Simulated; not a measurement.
# Ge4As: a trial structure relaxed, part 2 of 2

Where does this trial cell of Ge4As go when cell and atoms are let free?

DFT PBE, scalar-relativistic, plane waves, PAW. The steps go on from the part before.

## Step 4: Full relaxation

The end of the coarse run is made exact in the group found at a tolerance of 0.06 Å and reduced to its primitive cell.

File input.yaml:

```yaml
crystal:
  lattice:
    - [-3.0865319964, 3.0865319964, 3.0865319964]
    - [3.0865319964, -3.0865319964, 3.0865319964]
    - [3.0865319964, 3.0865319964, -3.0865319964]
  atoms:
    - { symbol: Ge, position: [0.5, 0.5, 0.5] }
    - { symbol: Ge, position: [0.5, 0.0, 0.0] }
    - { symbol: Ge, position: [0.0, 0.0, 0.5] }
    - { symbol: Ge, position: [0.0, 0.5, 0.0] }
    - { symbol: As, position: [0.0, 0.0, 0.0] }
basis:
  ecutwfc: 420
kpoints:
  mp_grid: { grid: [8, 8, 8] }
hamiltonian:
  xc: pbe
scf:
  occupations: { method: gaussian, width: 0.1 }
output:
  forces: true
  stress: true
  eigenvalues: true
relax:
  adjacent_minimum: "off"
  f_tol: 0.01
  max_steps: 80
  cell: { stress_tol: 0.05 }
```

On the command line:

```sh
$ dft run input.yaml --threads 1 --pin off --max-ram 2560MiB --backend cpu --events-out ev --progress --plain --runs-dir out
```

Output, shortened:

```text
Warning: RAYON_NUM_THREADS=1 ignored (pool sized by the plan → 1); use --threads N
[...]
Pseudopotentials: kind: paw
Pseudopotential: Ge, paw, valence charge 14, recommended cutoff 420 eV (normal), Ge.paw
Pseudopotential: As, paw, valence charge 15, recommended cutoff 420 eV (normal), As.paw
Functional definition: PBE
[...]
Crystal: 5 atoms, lattice volume = 117.618 Å³
Basis set: ecut = 420 eV, 2315 PW (Γ), exchange–correlation on 72×72×72 points (8 copies of the dense FFT grid, shifted against one another)
Bands: 43, of which v1, the nominal top of the filled ones, is band 36 counted from 1 (35 counted from 0)
Symmetry: 48 space group operations
Space group: Im-3m (ITA 229), of the structure as read, at distance tolerance 4.9e-5 Å
k-points: 29 of 512
[...]
SCF iter   1: F=—  HF=-22033.364453 eV  |F-HF|=—  |Δ(HF+E_count)|=         —  Δρ=1.20e-3  dr2=1.84e-3  ethr=1.77e-3  ⟨swp⟩=6.0  Hψ=4466  notcnv=0
[...]
  atom   5  As     0.00000000    -0.00000000    -0.00000000
[...]
--- Stress (GPa, compression-positive) ---
       -0.038601       0.000000      -0.000000
        0.000000      -0.038601      -0.000000
       -0.000000       0.000000      -0.038601
  P = ⅓ Tr σ = -0.0386 GPa (-0.386 kbar)
--- Band table (eV; the first three rows and the last of 29) ---
[...]
--- Relaxed structure (1 steps of the walk, 1 accepted, 1 SCFs on fresh bases) ---
  F+E_penalty+E_count = -22033.36286607 eV   max|allowed force component| = 4.986e-29 eV/Å   (the final SCF, on the basis selected at the relaxed cell)
  cell:  # Å, volume = 117.6176 Å³
    - [-3.0865319964, 3.0865319964, 3.0865319964]
    - [3.0865319964, -3.0865319964, 3.0865319964]
    - [3.0865319964, 3.0865319964, -3.0865319964]
  atoms:
    - { symbol: Ge, position: [0.49999999999999994, 0.49999999999999994, 0.49999999999999994] }
    - { symbol: Ge, position: [0.49999999999999994, 0.0, 0.0] }
    - { symbol: Ge, position: [0.0, 0.0, 0.49999999999999994] }
    - { symbol: Ge, position: [0.0, 0.49999999999999994, 0.0] }
    - { symbol: As, position: [0.0, 0.0, 0.0] }
```

Run time: 16 s. Hardware: 1 thread of Intel Xeon Platinum 8259CL at 2.50GHz (Skylake/Cascade Lake), shared host; peak memory 0.51 GiB.

Relaxation path:

```csv
step,E - E(step 1) (eV/cell),largest force component (eV/Å),pressure (GPa),volume (Å³)
1,0.0000,0.0000,-0.04,117.62
2,0.0000,0.0000,-0.04,117.62
```

Step 1 is the start. Step 2 repeats the geometry before it on a plane-wave basis chosen anew for that cell, so its energy need not be comparable with the rows above.

Lengths and angles in the start's conventional setting:

|  | before | after | change |
| --- | --- | --- | --- |
| a (Å) | 6.173 | 6.173 | 0.0 % |
| b (Å) | 6.173 | 6.173 | 0.0 % |
| c (Å) | 6.173 | 6.173 | 0.0 % |
| volume (Å³/atom) | 23.52 | 23.52 | 0.0 % |
| shortest distance (Å) | 2.673 | 2.673 | 0.0 % |
| space group (0.01 Å) | Im-3m | Im-3m | same |

The run keeps the 48 symmetry operations of the start, so it could not have lowered the symmetry.

## Step 5: Changing settings: xc r2scan, occupations.method fermi_dirac, occupations.width 0.001, preconditioner resta

input.yaml: that of step 4 with these lines changed.

```diff
@@ -16,13 +16,9 @@
 hamiltonian:
-  xc: pbe
+  xc: r2scan
 scf:
-  occupations: { method: gaussian, width: 0.1 }
+  occupations: { method: fermi_dirac, width: 0.001 }
+  mixing: { preconditioner: resta }
 output:
   forces: true
+  eigenvalues: true
   stress: true
-  eigenvalues: true
-relax:
-  adjacent_minimum: "off"
-  f_tol: 0.01
-  max_steps: 80
-  cell: { stress_tol: 0.05 }
```

On the command line:

```sh
$ dft run input.yaml --threads 1 --pin off --max-ram 2560MiB --backend cpu --events-out ev --progress --plain --runs-dir out
```

Output, shortened:

```text
Warning: basis.ecutwfc = 420 eV is below the records' recommended 500 eV, and the density's cutoff is lower with it unless basis.ecutrho_ratio is high enough to keep the records' density cutoff: compare with a run at a higher cutoff
Warning: RAYON_NUM_THREADS=1 ignored (pool sized by the plan → 1); use --threads N
[...]
Pseudopotentials: kind: paw
Pseudopotential: Ge, paw, valence charge 14, recommended cutoff 500 eV (meta_gga), Ge.paw
Pseudopotential: As, paw, valence charge 15, recommended cutoff 500 eV (meta_gga), As.paw
Functional definition: r2SCAN
[...]
Crystal: 5 atoms, lattice volume = 117.618 Å³
Basis set: ecut = 420 eV, 2315 PW (Γ), exchange–correlation on 144×144×144 points (64 copies of the dense FFT grid, shifted against one another)
Bands: 43, of which v1, the nominal top of the filled ones, is band 36 counted from 1 (35 counted from 0)
Symmetry: 48 space group operations
Space group: Im-3m (ITA 229), of the structure as read, at distance tolerance 4.9e-5 Å
k-points: 29 of 512
[...]
SCF iter   1: F=—  HF=-22072.492209 eV  |F-HF|=—  |Δ(HF+E_count)|=         —  Δρ=5.53e-3  dr2=1.45e-2  dr2_τ=2.42e-3  ethr=1.77e-3  ⟨swp⟩=6.6  Hψ=4480  notcnv=0
[...]
SCF iter   9: F=-22072.507938 eV  HF=-22072.507938 eV  |F-HF|=4.11e-8  |Δ(HF+E_count)|=   8.88e-9  Δρ=3.92e-6  dr2=5.26e-8  dr2_τ=5.07e-10  ethr=1.41e-10  ⟨swp⟩=7.4  Hψ=4394  notcnv=0
[...]
SCF converged after 9 iterations
Free energy (F): -22072.507938 eV
[...]
E sigma→0 (E₀):  -22072.507862 eV
Entropy (-TS):   -0.000152 eV (-0.030 meV/atom)
Fermi energy:    8.091850 eV
[...]
--- Forces (eV/Å), atoms counted from 1 ---
  atom   1  Ge     0.00000000     0.00000000     0.00000000
  atom   2  Ge     0.00000000    -0.00000000    -0.00000000
  atom   3  Ge     0.00000000     0.00000000    -0.00000000
  atom   4  Ge     0.00000000    -0.00000000     0.00000000
  atom   5  As    -0.00000000     0.00000000    -0.00000000
[...]
--- Stress (GPa, compression-positive) ---
       -1.911423      -0.000000      -0.000000
       -0.000000      -1.911423       0.000000
        0.000000       0.000000      -1.911423
  P = ⅓ Tr σ = -1.9114 GPa (-19.114 kbar)
--- Band table (eV; the first three rows and the last of 29) ---
[...]
```

It took 14 s on 1 thread of Intel Xeon Platinum 8259CL at 2.50GHz (Skylake/Cascade Lake), shared host; peak memory 0.68 GiB.

| run | ending | energy change | pressure (GPa) | gap (eV) | force (eV/Å) | cycles | time |
| --- | --- | --- | --- | --- | --- | --- | --- |
| step 4 | converged | - | 0.0 | 0.00 | 0.00 | - | 16 s |
| variant | converged | not comparable | -1.9 | 0.00 | 0.00 | 9 | 14 s |

After a change of functional the difference of the totals has no physical meaning; the pressure goes from 0.0 to -1.9 GPa. The smearing changed too. The cutoff is under what these potentials recommend, as the log warns, so basis error is mixed in.

## Step 6: Results

What follows sums up all 2 parts. Changes of volume or cell count from the first structure of part 1.

| quantity | value |
| --- | --- |
| symmetry at the end (tolerance 0.05 Å) | space group Im-3m (No. 229) |
| conventional cell | a = 6.173 Å, b = 6.173 Å, c = 6.173 Å, α = 90.00°, β = 90.00°, γ = 90.00° |
| volume | 23.52 Å³/atom |
| energy over the elements | +0.54 eV/atom |
| gap on the mesh | none (metal) |

What this shows: The space group Im-3m (No. 229) is kept, and the volume per atom grows by 22.2 % from the first guess. With a positive formation energy it can't be a ground state. No finished test with a distortion of lower symmetry is shown, so the end may be a saddle point.
